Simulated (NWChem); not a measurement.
bromotrifluoromethane (CBrF3); SMILES FC(Br)(F)F

Results from NWChem. Pople sets run with spherical d functions. This build's default masses of Se (78.918 u) and Br (79.917 u) are each other's, which moves their modes by up to 0.6 %. Each level has its own optimisation; frequencies are unscaled.

| level | r C–F (Å) | r Br–C (Å) | highest harmonic frequency (cm⁻¹) | lowest (cm⁻¹) | zero-point energy (kcal/mol) | dipole (D) |
|---|---|---|---|---|---|---|
| B3LYP/3-21G | 1.356 | 1.998 | 1269 | 278 | 8.9 | 0.24 |
| Hartree-Fock/6-31G* | 1.307 | 1.915 | 1409 | 334 | 10.2 | 0.43 |
| B3LYP/6-31G* | 1.330 | 1.957 | 1260 | 297 | 9.1 | 0.04 |
| PBE0/def2-SVP | 1.318 | 1.931 | 1290 | 309 | 9.4 | 0.30 |
